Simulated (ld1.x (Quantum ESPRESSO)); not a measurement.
# Rhodium: generating and testing a PAW potential, part 2 of 2

Do these settings give a usable potential? It is generated, then checked for transferability, scattering, ghosts and hardness.

ld1.x (Quantum ESPRESSO) 7.5; PBE, scalar-relativistic. The steps go on from the part before.

### 3 Transferability test

The input, Rh.test.in:

```
 &input
   title='Rh', zed=45., rel=1, dft='PBE', iswitch=2,
   config='[Kr] 4d8 5s1 5p0'
 /
 &test
   file_pseudo='Rh.UPF', nconf=8,
   configts(1)='4d8 5s1 5p0',
   configts(2)='4d8 5s0 5p0',
   configts(3)='4d7 5s0 5p0',
   configts(4)='4d6 5s0 5p0',
   configts(5)='4d8 5s0.5 5p0',
   configts(6)='4d8.5 5s0.5 5p0',
   configts(7)='4d7 5s2 5p0',
   configts(8)='4d8 5s0 5p1'
 /
```

Command:

```sh
ld1.x < Rh.test.in > Rh.test.out
```

Rh.test.out, the pseudopotential blocks, each with the warnings that came before it:

```text
     ---------------------- Testing the pseudopotential ----------------------

     Rh
     scalar relativistic calculation

     atomic number is 45.00   valence charge is  9.00
     dft =SLA  PW   PBX  PBC   lsd =0 sic =0 latt =0  beta=0.20 tr2=1.0E-14
     mesh =1233 r(mesh) =  98.82371 xmin = -7.00 dx = 0.01250

     n l     nl             e AE (Ry)        e PS (Ry)    De AE-PS (Ry)
     3 2     4D   1( 8.00)       -0.43659       -0.43659        0.00000
     1 0     5S   1( 1.00)       -0.31604       -0.31604        0.00000
     2 1     5P   1( 0.00)       -0.06254       -0.06254        0.00000

     eps = 7.5E-15  iter =  3

     Etot =   -9568.237171 Ry,   -4784.118586 Ha, -130182.498677 eV
     Etotps =  -308.749243 Ry,    -154.374621 Ha,   -4200.747452 eV

     Ekin =     100.551302 Ry,      50.275651 Ha,    1368.070157 eV
     Encl =    -174.995368 Ry,     -87.497684 Ha,   -2380.933274 eV
     Ehrt =      42.693620 Ry,      21.346810 Ha,     580.876297 eV
     Ecxc =    -276.998797 Ry,    -138.499399 Ha,   -3768.760632 eV
     (Ecc =     -18.774352 Ry,      -9.387176 Ha,    -255.438068 eV)

     ---------------------- End of pseudopotential test ----------------------

     ---------------------- Testing the pseudopotential ----------------------

     Rh
     [...]
     n l     nl             e AE (Ry)        e PS (Ry)    De AE-PS (Ry)
     3 2     4D   1( 8.00)       -0.99835       -0.99773       -0.00062
     1 0     5S   1( 0.00)       -0.79233       -0.79256        0.00023
     2 1     5P   1( 0.00)       -0.45522       -0.45512       -0.00010

     eps = 6.8E-15  iter =  7

     Etot =   -9567.688836 Ry,   -4783.844418 Ha, -130175.038199 eV
     Etotps =  -308.200625 Ry,    -154.100313 Ha,   -4193.283131 eV
     dEtot_ae =       0.548335 Ry
     dEtot_ps =       0.548618 Ry,   Delta E=      -0.000282 Ry

     [...]
     ---------------------- End of pseudopotential test ----------------------

     ---------------------- Testing the pseudopotential ----------------------

     Rh
     [...]
     n l     nl             e AE (Ry)        e PS (Ry)    De AE-PS (Ry)
     3 2     4D   1( 7.00)       -1.89203       -1.90277        0.01074  !
     1 0     5S   1( 0.00)       -1.44603       -1.44783        0.00181
     2 1     5P   1( 0.00)       -1.01309       -1.01474        0.00165

     eps = 7.1E-18  iter =  8

     Etot =   -9566.254826 Ry,   -4783.127413 Ha, -130155.527503 eV
     Etotps =  -306.762604 Ry,    -153.381302 Ha,   -4173.717857 eV
     dEtot_ae =       1.982345 Ry
     dEtot_ps =       1.986639 Ry,   Delta E=      -0.004294 Ry

     [...]
     ---------------------- End of pseudopotential test ----------------------

     Warning: n=2, l=1 expected 0 nodes, found 1
     ---------------------- Testing the pseudopotential ----------------------

     Rh
     [...]
     n l     nl             e AE (Ry)        e PS (Ry)    De AE-PS (Ry)
     3 2     4D   1( 6.00)       -2.90402       -2.94139        0.03737  !
     1 0     5S   1( 0.00)       -2.18179       -2.19140        0.00961  !
     2 1     5P   1( 0.00)       -1.66334       -1.66334        0.00000

     eps = 7.2E-16  iter =  7

     Etot =   -9563.865762 Ry,   -4781.932881 Ha, -130123.022630 eV
     Etotps =  -304.350684 Ry,    -152.175342 Ha,   -4140.902008 eV
     dEtot_ae =       4.371409 Ry
     dEtot_ps =       4.398559 Ry,   Delta E=      -0.027150 Ry

     [...]
     ---------------------- End of pseudopotential test ----------------------

     ---------------------- Testing the pseudopotential ----------------------

     Rh
     [...]
     n l     nl             e AE (Ry)        e PS (Ry)    De AE-PS (Ry)
     3 2     4D   1( 8.00)       -0.70578       -0.70544       -0.00033
     1 0     5S   1( 0.50)       -0.54557       -0.54573        0.00016
     2 1     5P   1( 0.00)       -0.24778       -0.24779        0.00001

     eps = 7.3E-16  iter =  9

     Etot =   -9568.022625 Ry,   -4784.011312 Ha, -130179.579625 eV
     Etotps =  -308.534598 Ry,    -154.267299 Ha,   -4197.827057 eV
     dEtot_ae =       0.214546 Ry
     dEtot_ps =       0.214645 Ry,   Delta E=      -0.000099 Ry

     [...]
     ---------------------- End of pseudopotential test ----------------------

     ---------------------- Testing the pseudopotential ----------------------

     Rh
     [...]
     n l     nl             e AE (Ry)        e PS (Ry)    De AE-PS (Ry)
     3 2     4D   1( 8.50)       -0.34607       -0.34477       -0.00129
     1 0     5S   1( 0.50)       -0.28044       -0.28106        0.00063
     2 1     5P   1( 0.00)       -0.04637       -0.04661        0.00024

     eps = 4.0E-16  iter =  9

     Etot =   -9568.283528 Ry,   -4784.141764 Ha, -130183.129390 eV
     Etotps =  -308.794998 Ry,    -154.397499 Ha,   -4201.369987 eV
     dEtot_ae =      -0.046357 Ry
     dEtot_ps =      -0.045755 Ry,   Delta E=      -0.000601 Ry

     [...]
     ---------------------- End of pseudopotential test ----------------------

     ---------------------- Testing the pseudopotential ----------------------

     Rh
     [...]
     n l     nl             e AE (Ry)        e PS (Ry)    De AE-PS (Ry)
     3 2     4D   1( 7.00)       -0.63794       -0.64487        0.00694  !
     1 0     5S   1( 2.00)       -0.39088       -0.39032       -0.00055
     2 1     5P   1( 0.00)       -0.09687       -0.09664       -0.00023

     eps = 9.4E-17  iter = 10

     Etot =   -9568.054978 Ry,   -4784.027489 Ha, -130180.019809 eV
     Etotps =  -308.563894 Ry,    -154.281947 Ha,   -4198.225656 eV
     dEtot_ae =       0.182193 Ry
     dEtot_ps =       0.185349 Ry,   Delta E=      -0.003155 Ry

     [...]
     ---------------------- End of pseudopotential test ----------------------

     ---------------------- Testing the pseudopotential ----------------------

     Rh
     [...]
     n l     nl             e AE (Ry)        e PS (Ry)    De AE-PS (Ry)
     3 2     4D   1( 8.00)       -0.56190       -0.56144       -0.00046
     1 0     5S   1( 0.00)       -0.40213       -0.40237        0.00024
     2 1     5P   1( 1.00)       -0.12566       -0.12572        0.00006

     eps = 3.5E-15  iter =  9

     Etot =   -9567.972325 Ry,   -4783.986162 Ha, -130178.895262 eV
     Etotps =  -308.484238 Ry,    -154.242119 Ha,   -4197.141874 eV
     dEtot_ae =       0.264846 Ry
     dEtot_ps =       0.265005 Ry,   Delta E=      -0.000159 Ry

     [...]
     ---------------------- End of pseudopotential test ----------------------
```

Energies count from the reference configuration 4d8 5s1 5p0; the error is all-electron less pseudo. A star marks tests that logged a warning. The frozen-core shift comes from a second all-electron run, not shown, with the core orbitals held at their reference shape; it is that run's ΔE less the relaxed one.

| valence configuration | charge | ΔE all-electron (eV) | error AE − PS (meV) | frozen-core shift (meV) |
| --- | --- | --- | --- | --- |
| 4d8 5s0 5p0 | +1 | 7.460 | -3.8 | +3.7 |
| 4d7 5s0 5p0 | +2 | 26.971 | -58 | +58 |
| 4d6 5s0 5p0 * | +3 | 59.476 | -369 | +368 |
| 4d8 5s0.5 5p0 | +0.5 | 2.919 | -1.3 | +1.2 |
| 4d8.5 5s0.5 5p0 | 0 | -0.631 | -8.2 | +8.5 |
| 4d7 5s2 5p0 | 0 | 2.479 | -43 | +41 |
| 4d8 5s0 5p1 | 0 | 3.603 | -2.2 | +1.4 |

### 4 Logarithmic derivatives

Taken from the files of the generation run. The phase is arctan(r·u′/u) with u = r·R, unwrapped, with energies in Ry. A pole is an energy at which the radial function vanishes at the test radius. The pseudo phase is shifted by a multiple of π to meet the all-electron one at the reference energy. Levels narrower than the energy grid can be missing from the poles. The last column is the largest difference on the grid between −1 and +1 Ry.

| channel | radius (bohr) | reference (Ry) | poles AE | poles PS | window around the reference with phases within 0.05 rad (Ry) | largest difference near zero (rad) |
| --- | --- | --- | --- | --- | --- | --- |
| s | 3.36 | -0.32 | 0.53 | 0.53 | the whole range | 0.000 |
| p | 3.36 | -0.06 | 1.35 | -1.79, 1.35 | -1.8 to 3.1 | 0.000 |
| d | 3.36 | -0.44 | -0.35, 2.94 | -0.35, 2.93 | the whole range | 0.001 |

Phases (rad) along the scan:

```tsv
E (Ry)	d AE	d PS	p AE	p PS
-2.00	1.364	1.364	1.343	4.484
-1.52	1.333	1.333	1.303	1.303
-1.04	1.272	1.272	1.232	1.232
-0.56	0.796	0.796	1.071	1.071
-0.08	-1.802	-1.802	0.403	0.403
0.40	-1.997	-1.997	-1.093	-1.093
0.88	-2.479	-2.479	-1.447	-1.447
1.36	-3.911	-3.912	-1.573	-1.573
1.84	-4.449	-4.449	-1.654	-1.655
2.32	-4.611	-4.611	-1.736	-1.741
2.80	-4.694	-4.695	-1.866	-1.884
3.28	-4.755	-4.755	-2.236	-2.370
3.76	-4.813	-4.815	-3.723	-4.011
4.24	-4.892	-4.895	-4.375	-4.460
4.72	-5.049	-5.060	-4.540	-4.589
```

### 5 Plane-wave convergence, by spherical Bessel functions

This step uses the generator's waves and projectors in a separate script. Basis: spherical Bessel functions vanishing at 20 bohr, q² up to the cutoff; potential fixed at the reference.

All-electron valence levels (Ry): 5s -0.3160, 5p -0.0625, 4d -0.4366. The lowest levels of each channel (Ry) by cutoff; the last column sums, over occupied levels, occupation times the distance from the level at 400 Ry. A positive value at high cutoff is not a bound level.

```tsv
cutoff (Ry)	s #1	s #2	p #1	p #2	d #1	f #1	Σ f·Δε (mRy)
8	-1.4048	-0.3156	-0.0625	0.0539	0.0411	0.1092	3821.8
12	-5.6472	-0.3160	-0.0625	0.0539	-0.1247	0.1092	2494.9
18	-8.6347	-0.3160	-0.0625	0.0539	-0.3767	0.1092	479.1
25	-9.5973	-0.3160	-0.9218	-0.0625	-0.4308	0.1092	46.3
30	-9.9127	-0.3160	-1.3395	-0.0625	-0.4359	0.1092	5.9
40	-10.1354	-0.3161	-1.6616	-0.0625	-0.4363	0.1092	2.8
50	-10.1779	-0.3161	-1.7547	-0.0625	-0.4365	0.1092	0.5
60	-10.1856	-0.3161	-1.7751	-0.0625	-0.4366	0.1092	0.4
400	-10.1879	-0.3161	-1.7826	-0.0625	-0.4366	0.1092	0.0
```

The sum stays within 10 mRy from 30 Ry and within 1 mRy from 50 Ry. The sum leaves out empty levels, which can need more. Ghost test: ghost states, bound below the all-electron valence or empty levels of the same l: s at -138.6 eV, p at -24.3 eV.

### 6 Summary of results

The summary covers parts 1 to 2.

```
                                                quantity                                                   value
               cutoffs for 10 and 1 mRy, occupied levels                                         30 Ry and 50 Ry
                                            bound ghosts                         s at -138.61 eV, p at -24.25 eV
                            largest test error (AE − PS)  -369 meV, for 4d6 5s0 5p0 (this test logged a warning)
largest phase difference near zero energy, channels read                                               0.001 rad
         lowest eigenvalue of the overlap (Bessel basis)                                               0.302 (s)
```

**Reading.** A bound ghost (s, p) makes it unfit for use: electrons can fall into a state that the atom doesn't have. By total energies transferability is poor: the largest error is 369 meV on 59.5 eV, for 4d6 5s0 5p0. That test lies far up in energy; among those under 40 eV, nearer to bonding, the largest error is 58 meV. Freezing the core accounts for most of it. The potential is soft on the atom at that tolerance: the looser tolerance needs 30 Ry. The slowest occupied level is 4d: taken alone it needs 30 Ry to come within 1 mRy, against 6 Ry or less for 5s. Near zero energy the phases of the channels with partial waves agree within 0.001 rad. The pseudo curves have a pole with no partner nearby in the atom's: p at -1.79 Ry.

Timing: the run behind this took 3.2 s on one thread of Arm Neoverse V1. The machine was shared with other jobs.
